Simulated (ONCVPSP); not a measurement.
**An ONCV potential for manganese, from input to tests**

Do these settings give a usable potential? It is generated, then checked for transferability, scattering, ghosts and hardness.

The numbers are computed with ONCVPSP 4.0.1 (LDA (Perdew-Zunger), scalar-relativistic, spin-unpolarised reference atom).

## Step 1: Starting point

Typed settings, in words:

```
element                 : manganese (Mn, Z = 25)
type                    : optimised norm-conserving Vanderbilt (ONCV)
frozen core             : [Ar]
valence charge          : 7
reference configuration : 3d5 4s2
partial waves           : 4s: rc 2.65 bohr, ncon 5, nbas 9, qcut 2.3 1/bohr, 2 projectors, debl 3 Ha; p scattering state at 0.22 Ha: rc 2.20 bohr, ncon 4, nbas 8, qcut 3.2 1/bohr, 3 projectors, debl 0.6 Ha; 3d: rc 1.30 bohr, ncon 3, nbas 8, qcut 12.6 1/bohr, 3 projectors, debl 0.9 Ha
local potential         : polynomial inside 0.85 bohr (lpopt 5, dvloc0 -1 Ha)
core correction         : polynomial model core, fcfact 0.55
```

The outer shells as boxes (Hund's rule for the drawing; the calculation is spin-unpolarised):

```
[Ar] core
3d [↑ ][↑ ][↑ ][↑ ][↑ ]
4s [↑↓]
```

An earlier all-electron run gives the scale for the radii.

All-electron outer shells of the reference configuration (LDA (Perdew-Zunger), scalar-relativistic, ld1.x):

| shell | level (eV) | outermost node (bohr) | outermost maximum (bohr) |
| --- | --- | --- | --- |
| 3p | -54.49 | 0.31 | 0.75 |
| 3d | -7.01 | – | 0.75 |
| 4s | -5.29 | 1.06 | 2.47 |
| 4p | -1.47 | 1.16 | 3.38 |

## Step 2: Generating the potential

Mn.dat reads:

```
# ATOM AND REFERENCE CONFIGURATION
# atsym  z   nc   nv     iexc    psfile
  Mn 25.00    5    2        3      upf
#
#   n    l    f
    1    0    2.00
    2    0    2.00
    2    1    6.00
    3    0    2.00
    3    1    6.00
    3    2    5.00
    4    0    2.00
#
# PSEUDOPOTENTIAL AND OPTIMIZATION
# lmax
    2
#
#   l,   rc,      ep,       ncon, nbas, qcut
    0    2.65    0.00    5    9    2.30
    1    2.20    0.22    4    8    3.20
    2    1.30    0.00    3    8   12.60
#
# LOCAL POTENTIAL
# lloc, lpopt,  rc(5),   dvloc0
    4    5    0.85   -1.00
#
# VANDERBILT-KLEINMAN-BYLANDER PROJECTORs
# l, nproj, debl
    0    2    3.00
    1    3    0.60
    2    3    0.90
#
# MODEL CORE CHARGE
# icmod, fcfact, rcfact
    1    0.55    0.00
#
# LOG DERIVATIVE ANALYSIS
# epsh1, epsh2, depsh
   -2.00    5.00    0.02
#
# OUTPUT GRID
# rlmax, drl
    6.00    0.01
#
# TEST CONFIGURATIONS
# ncnf
    4
# nvcnf
#   n    l    f
    2
    3    2    5.00
    4    0    1.00
#
    2
    3    2    5.00
    4    0    0.00
#
    2
    3    2    4.00
    4    0    0.00
#
    3
    3    2    5.00
    4    0    1.00
    4    1    1.00
#
```

Run with:

```
$ oncvpsp.x < Mn.dat > Mn.out
```

What the program wrote to Mn.out (without the consistency checks and plot data):

```text
ONCVPSP  (Optimized Norm-Conservinng Vanderbilt PSeudopotential)
scalar-relativistic version 4.0.1

#   n    l    f        energy (Ha)
    1    0    2.00    -2.3573326E+02
    2    0    2.00    -2.7275810E+01
    2    1    6.00    -2.3143870E+01
    3    0    2.00    -3.1385287E+00
    3    1    6.00    -2.0023251E+00
    3    2    5.00    -2.5750789E-01
    4    0    2.00    -1.9438776E-01

Reference configufation results
  iterations    29
  all-electron total energy (Ha)   -1.15613811D+03

Begin loop to  construct optimized pseudo wave functions
and semi-local pseudopoentials for all angular momenta

   Wellstate for l =  0  n =  7
     eigenvalue =   2.8056
     asymptotic potential =   3.3056
     half-point radius =  4.8668

Calculating optimized projector #   1

 for l=   0

    Fraction of norm inside rc  0.414074
    Optimizing pswf for qcut=   2.30 a_B^-1,  ecut=   2.65 Ha
    Residual kinetic energy error=  4.13D-03 Ha

    Energy error per electron        Cutoff
         Ha          eV             Ha
         0.01000     0.27211        1.99
         0.00100     0.02721        7.20
         0.00010     0.00272       27.48
         0.00001     0.00027       32.57

Calculating optimized projector #   2

 for l=   0

    Fraction of norm inside rc  0.164285
    Optimizing pswf for qcut=   2.30 a_B^-1,  ecut=   2.65 Ha
    Residual kinetic energy error=  2.63D-01 Ha

    Energy error per electron        Cutoff
         Ha          eV             Ha
         0.01000     0.27211       11.11
         0.00100     0.02721       35.21
         0.00010     0.00272       41.25
         0.00001     0.00027       45.49

   Wellstate for l =  1  n =  5
     eigenvalue =   0.2200
     asymptotic potential =   0.7200
     half-point radius =  9.9709

   Wellstate for l =  1  n =  5
     eigenvalue =   0.8200
     asymptotic potential =   1.3200
     half-point radius =  4.6857

   Wellstate for l =  1  n =  6
     eigenvalue =   1.4200
     asymptotic potential =   1.9200
     half-point radius =  5.4351

Calculating optimized projector #   1

 for l=   1

    Fraction of norm inside rc  0.087993
    Optimizing pswf for qcut=   3.21 a_B^-1,  ecut=   5.15 Ha
    Residual kinetic energy error=  8.05D-05 Ha

    Energy error per electron        Cutoff
         Ha          eV             Ha
         0.01000     0.27211        0.90
         0.00100     0.02721        3.05
         0.00010     0.00272        5.19
         0.00001     0.00027       32.44

Calculating optimized projector #   2

 for l=   1

    Fraction of norm inside rc  0.217447
    Optimizing pswf for qcut=   3.21 a_B^-1,  ecut=   5.15 Ha
    Residual kinetic energy error=  5.67D-03 Ha

    Energy error per electron        Cutoff
         Ha          eV             Ha
         0.01000     0.27211        3.58
         0.00100     0.02721       30.33
         0.00010     0.00272       53.87
         0.00001     0.00027       63.08

Calculating optimized projector #   3

 for l=   1

    Fraction of norm inside rc  0.145903
    Optimizing pswf for qcut=   3.21 a_B^-1,  ecut=   5.15 Ha
    Residual kinetic energy error=  7.27D-03 Ha

    Energy error per electron        Cutoff
         Ha          eV             Ha
         0.01000     0.27211        4.29
         0.00100     0.02721       39.42
         0.00010     0.00272       70.26
         0.00001     0.00027       87.21

   Wellstate for l =  2  n =  4
     eigenvalue =   0.6425
     asymptotic potential =   1.1425
     half-point radius =  3.8341

   Wellstate for l =  2  n =  5
     eigenvalue =   1.5425
     asymptotic potential =   2.0425
     half-point radius =  4.1445

Calculating optimized projector #   1

 for l=   2

    Fraction of norm inside rc  0.648938
    Optimizing pswf for qcut=  12.60 a_B^-1,  ecut=  79.35 Ha
    Residual kinetic energy error=  3.42D-07 Ha

    Energy error per electron        Cutoff
         Ha          eV             Ha
         0.01000     0.27211       46.37
         0.00100     0.02721       56.28
         0.00010     0.00272       64.36
         0.00001     0.00027       70.51

Calculating optimized projector #   2

 for l=   2

    Fraction of norm inside rc  0.111090
    Optimizing pswf for qcut=  12.60 a_B^-1,  ecut=  79.35 Ha
    Residual kinetic energy error=  1.57D-07 Ha

    Energy error per electron        Cutoff
         Ha          eV             Ha
         0.01000     0.27211       41.92
         0.00100     0.02721       53.38
         0.00010     0.00272       62.51
         0.00001     0.00027       69.42

Calculating optimized projector #   3

 for l=   2

    Fraction of norm inside rc  0.068355
    Optimizing pswf for qcut=  12.60 a_B^-1,  ecut=  79.35 Ha
    Residual kinetic energy error=  3.59D-07 Ha

    Energy error per electron        Cutoff
         Ha          eV             Ha
         0.01000     0.27211       42.88
         0.00100     0.02721       54.79
         0.00010     0.00272       64.06
         0.00001     0.00027       71.26

Construct Vanderbilt / Kleinmman-Bylander projectors

B matrix Hermiticity error, ll=   0
   1   2    7.5297E-05

  Orthonormal projector coefficients  1.1863E+01  1.3422E+00

B matrix Hermiticity error, ll=   1
   1   2   -1.4947E-05
   1   3    2.7755E-05
   2   3    2.4600E-05

  Orthonormal projector coefficients -3.2183E+01  7.3349E+00  1.3390E+00

B matrix Hermiticity error, ll=   2
   1   2    8.4144E-05
   1   3   -1.4404E-04
   2   3    3.7145E-05

  Orthonormal projector coefficients -1.0610E+01 -4.2818E+00 -8.9131E-01

Model core correction analysis
  based on d2Exc/dn_idn_j

d2excae - all-electron derivatives

   -2.408949D-02   -6.213388D-03
   -6.212661D-03   -1.067483D-02

d2excps - pseudofunction derivatives with no core correction

   -5.253984D-02   -8.241381D-03
   -8.241406D-03   -1.165684D-02

rms 2nd derivative error    1.430573E-02

Polynomial model core charge

d2excps - pseudofunction derivatives with core correction

   -3.302198D-02   -6.408478D-03
   -6.407735D-03   -1.060984D-02

rms 2nd derivative error    4.468493E-03

Pseudoatom total energy  -14.943656

Diagnostic tests using Vanderbilt-Kleinman-Bylander pseudopotentials
  1 or more projectors used as specified by nproj input data

   l    rcore       rmatch      e in        delta e   norm test  slope test

   0   2.6561217   2.7367673  -0.1943878  -0.0000005   1.0000107   1.0000188
   0   2.6561217   2.7367673   2.8056122   0.0000350   1.0001133   1.0001133

   1   2.2065337   2.2735289   0.2200000   0.0000029   1.0000717   1.0000717
   1   2.2065337   2.2735289   0.8200000   0.0000050   1.0000988   1.0000988
   1   2.2065337   2.2735289   1.4200000   0.0000036   1.0001315   1.0001315

   2   1.3034317   1.3430067  -0.2575079  -0.0000198   1.0000859   1.0000517
   2   1.3034317   1.3430067   0.6424921  -0.0000090   1.0002016   1.0002016
   2   1.3034317   1.3430067   1.5424921   0.0000032   1.0002600   1.0002600

 Testing for bound ghosts
   n   l    E NL Schr. Eq   E Basis Diag.   E Cutoff

       0                       -3.484881     49.22  WARNING - GHOST(-)
   1   0       -0.194388       -0.192627     49.22

       1                       -1.731381     80.69  WARNING - GHOST(-)
   2   1       -0.054191       -0.019390     80.69

   3   2       -0.257528       -0.248451    260.72

 Testing for highly-localized positive-energy ghosts
       l    <radius>/rc     E Basis Diag.   E Cutoff

       1        0.281174        1.866030     80.69  WARNING - GHOST(+)

       1        0.519179       17.864725     80.69  WARNING - GHOST(+)

       1        0.506021       30.415686     80.69  WARNING - GHOST(+)

Test configuration 0

   n   l     f        eae           eps        diff
   1   0  2.0000 -235.73326158
   2   0  2.0000  -27.27581019
   2   1  6.0000  -23.14386960
   3   0  2.0000   -3.13852867
   3   1  6.0000   -2.00232515
   3   2  5.0000   -0.25750789   -0.25752764   -1.98D-05
   4   0  2.0000   -0.19438776   -0.19438824   -4.75D-07

    Total energies and differences
      AE_ref= -1.15613811D+03  AE_tst= -1.15613811D+03  dif=  0.00D+00
      PS_ref= -1.49436561D+01  PS_tst= -1.49436561D+01  dif= -2.13D-14
      PSP excitation error=  2.13D-14

Test configuration 1

   n   l     f        eae           eps        diff
   1   0  2.0000 -236.04093466
   2   0  2.0000  -27.57682049
   2   1  6.0000  -23.44546164
   3   0  2.0000   -3.44366044
   3   1  6.0000   -2.30776242
   3   2  5.0000   -0.55906694   -0.55783056    1.24D-03
   4   0  1.0000   -0.44726646   -0.44784741   -5.81D-04

    Total energies and differences
      AE_ref= -1.15613811D+03  AE_tst= -1.15582008D+03  dif=  3.18D-01
      PS_ref= -1.49436561D+01  PS_tst= -1.46253169D+01  dif=  3.18D-01
      PSP excitation error= -3.19D-04

Test configuration 2

   n   l     f        eae           eps        diff
   1   0  2.0000 -236.39950591
   2   0  2.0000  -27.92518938
   2   1  6.0000  -23.79471568
   3   0  2.0000   -3.79650862
   3   1  6.0000   -2.66063422
   3   2  5.0000   -0.90473521   -0.90256158    2.17D-03

    Total energies and differences
      AE_ref= -1.15613811D+03  AE_tst= -1.15523662D+03  dif=  9.01D-01
      PS_ref= -1.49436561D+01  PS_tst= -1.40405386D+01  dif=  9.03D-01
      PSP excitation error= -1.63D-03

Test configuration 3

   n   l     f        eae           eps        diff
   1   0  2.0000 -237.09177300
   2   0  2.0000  -28.64168656
   2   1  6.0000  -24.50892925
   3   0  2.0000   -4.46143441
   3   1  6.0000   -3.31618334
   3   2  4.0000   -1.52462764   -1.54432150   -1.97D-02

    Total energies and differences
      AE_ref= -1.15613811D+03  AE_tst= -1.15403083D+03  dif=  2.11D+00
      PS_ref= -1.49436561D+01  PS_tst= -1.28277290D+01  dif=  2.12D+00
      PSP excitation error= -8.65D-03

Test configuration 4

   n   l     f        eae           eps        diff
   1   0  2.0000 -235.79294832
   2   0  2.0000  -27.33251214
   2   1  6.0000  -23.20071897
   3   0  2.0000   -3.19792203
   3   1  6.0000   -2.06177740
   3   2  5.0000   -0.31458207   -0.31506790   -4.86D-04
   4   0  1.0000   -0.23104883   -0.23122231   -1.73D-04
   4   1  1.0000   -0.08243722   -0.08244305   -5.83D-06

    Total energies and differences
      AE_ref= -1.15613811D+03  AE_tst= -1.15599386D+03  dif=  1.44D-01
      PS_ref= -1.49436561D+01  PS_tst= -1.47993193D+01  dif=  1.44D-01
      PSP excitation error= -9.13D-05
```

Wall time 5.3 s (1 thread, shared host).

All-electron and pseudo partial waves u(r) = r·R(r), from the program's wave files:

| r (bohr) | 3d AE | 3d PS |
| --- | --- | --- |
| 0.132 | 0.1087 | 0.0288 |
| 0.265 | 0.3868 | 0.1946 |
| 0.398 | 0.6410 | 0.4905 |
| 0.530 | 0.8011 | 0.7789 |
| 0.663 | 0.8744 | 0.9397 |
| 0.795 | 0.8853 | 0.9560 |
| 0.928 | 0.8584 | 0.8949 |
| 1.060 | 0.8117 | 0.8211 |
| 1.193 | 0.7552 | 0.7558 |
| 1.325 | 0.6962 | 0.6961 |
| 1.458 | 0.6374 | 0.6373 |
| 1.590 | 0.5816 | 0.5816 |
| 1.723 | 0.5291 | 0.5290 |
| 1.855 | 0.4809 | 0.4809 |
| 1.988 | 0.4364 | 0.4364 |
| 2.120 | 0.3961 | 0.3961 |
| 2.252 | 0.3595 | 0.3595 |
| 2.385 | 0.3260 | 0.3259 |
| 2.518 | 0.2956 | 0.2956 |
| 2.650 | 0.2683 | 0.2682 |
| 2.782 | 0.2435 | 0.2434 |
| 2.915 | 0.2208 | 0.2208 |
| 3.048 | 0.2003 | 0.2003 |
| 3.180 | 0.1818 | 0.1818 |
| 3.312 | 0.1651 | 0.1650 |
| 3.445 | 0.1498 | 0.1497 |

Densities times 4π (e/bohr³); a dash where the program caps the true core:

| r (bohr) | pseudo valence | true core | model core |
| --- | --- | --- | --- |
| 0.132 | 0.2898 | – | 10.88 |
| 0.398 | 7.642 | – | 10.45 |
| 0.663 | 10.11 | 24.03 | 8.698 |
| 0.928 | 4.733 | 10.32 | 5.752 |
| 1.193 | 2.11 | 3.33 | 2.806 |
| 1.458 | 1.079 | 0.9776 | 0.9704 |
| 1.723 | 0.6201 | 0.2796 | 0.2796 |
| 1.988 | 0.4009 | 0.07998 | 0.07998 |
| 2.252 | 0.2746 | 0.02319 | 0.02319 |
| 2.518 | 0.191 | 0.006743 | 0.006743 |
| 2.782 | 0.1343 | 0.002005 | 0.002005 |
| 3.048 | 0.09436 | 0.0005968 | 0.0005968 |
| 3.312 | 0.06637 | 0.0001813 | 0.0001813 |

## Step 3: The configuration tests of the same run

The tests as a table, with energies relative to 3d5 4s2.

| valence configuration | charge | ΔE all-electron (eV) | error AE − PS (meV) |
| --- | --- | --- | --- |
| 3d5 4s1 | +1 | 8.654 | -8.7 |
| 3d5 4s0 | +2 | 24.531 | -44 |
| 3d4 4s0 | +3 | 57.342 | -235 |
| 3d5 4s1 4p1 | 0 | 3.925 | -2.5 |

## Step 4: Logarithmic derivatives

Taken from the files of the generation run. The phase is arctan(r·R′/R) of the radial function R, unwrapped, with energies in Ha. A pole is an energy at which the radial function vanishes at the test radius. The pseudo phase is shifted by a multiple of π to meet the all-electron one at the reference energy. Levels narrower than the energy grid can be missing from the poles. The last column is the largest difference on the grid between −0.5 and +0.5 Ha.

```tsv
channel	radius (bohr)	reference (Ha)	poles AE	poles PS	window around the reference with phases within 0.05 rad (Ha)	largest difference near zero (rad)
s	2.69	-0.19	0.69, 4.54	0.68, 4.23	below 4.5	0.001
p	2.23	0.22	-1.97, 2.19	-1.75, 2.19	-1.6 to 4.1	0.000
d	1.32	-0.26	0.92	0.92	the whole range	0.000
```

Phases (rad) along the scan:

| E (Ha) | s AE | s PS | d AE | d PS |
| --- | --- | --- | --- | --- |
| -1.98 | 1.305 | 1.304 | 0.820 | 0.820 |
| -1.62 | 1.255 | 1.254 | 0.619 | 0.619 |
| -1.26 | 1.169 | 1.168 | 0.272 | 0.272 |
| -0.90 | 0.982 | 0.980 | -0.263 | -0.263 |
| -0.54 | 0.351 | 0.349 | -0.791 | -0.792 |
| -0.18 | -0.931 | -0.931 | -1.133 | -1.133 |
| 0.18 | -1.366 | -1.366 | -1.337 | -1.337 |
| 0.54 | -1.527 | -1.528 | -1.469 | -1.469 |
| 0.90 | -1.628 | -1.631 | -1.565 | -1.565 |
| 1.26 | -1.727 | -1.732 | -1.644 | -1.644 |
| 1.62 | -1.882 | -1.891 | -1.714 | -1.714 |
| 1.98 | -2.335 | -2.359 | -1.785 | -1.785 |
| 2.34 | -3.805 | -3.818 | -1.861 | -1.861 |
| 2.70 | -4.362 | -4.362 | -1.952 | -1.952 |
| 3.06 | -4.521 | -4.521 | -2.071 | -2.071 |
| 3.42 | -4.597 | -4.600 | -2.239 | -2.239 |
| 3.78 | -4.644 | -4.652 | -2.491 | -2.491 |
| 4.14 | -4.680 | -4.699 | -2.866 | -2.867 |
| 4.50 | -4.709 | -4.765 | -3.326 | -3.326 |
| 4.86 | -4.737 | -5.274 | -3.724 | -3.725 |

## Step 5: Convergence and ghost test

From the same output: the cutoffs (Ha) at which the residual kinetic energy of the hardest occupied pseudo-wave falls to 1 and 0.1 mHa per electron are 56 Ha and 64 Ha.

The program's own ghost test: GHOST(-) flagged for s at -94.8 eV, p at -47.1 eV; GHOST(+) flagged for p at 50.8 eV, p at 486.1 eV, p at 827.7 eV.

Cutoff (Ha) at which the first wave of each channel reaches a given error (Ha per electron):

| error | s | p | d |
| --- | --- | --- | --- |
| 1.0e-02 | 2.0 | 0.9 | 46.4 |
| 3.2e-03 | 2.9 | 1.3 | 51.8 |
| 1.0e-03 | 7.2 | 3.1 | 56.3 |
| 3.2e-04 | 21.8 | 4.0 | 60.8 |
| 1.0e-04 | 27.5 | 5.2 | 64.4 |
| 3.2e-05 | 30.2 | 9.8 | 67.5 |
| 1.0e-05 | 32.6 | 32.4 | 70.5 |

## Step 6: Results

| quantity | value |
| --- | --- |
| cutoffs for 1 and 0.1 mHa per electron, occupied waves | 56 Ha and 64 Ha |
| bound ghosts | s at -94.83 eV, p at -47.11 eV |
| GHOST(+) flags | p at 51 eV, p at 486 eV, p at 828 eV |
| largest test error (AE − PS) | -235 meV, for 3d4 4s0 |
| largest phase difference near zero energy, channels read | 0.001 rad |
| rms error of d²Exc/dn², without and with the model core | 14.31 and 4.47 mHa |

What this shows: A bound ghost (s, p) makes it unfit for use: electrons can fall into a state that the atom doesn't have. The worst unpolarised test, 3d4 4s0, is off by 235 meV on 57.3 eV; by total energies transferability rates as poor. That test lies far up in energy; among those under 40 eV, nearer to bonding, the largest error is 44 meV. The potential is hard: the looser tolerance needs 56 Ha. At the looser tolerance the 3d wave is the slowest; 4s needs 7 Ha. Near zero energy the phases of the channels with partial waves agree within 0.001 rad. The program also flags highly localised states, GHOST(+) (p).
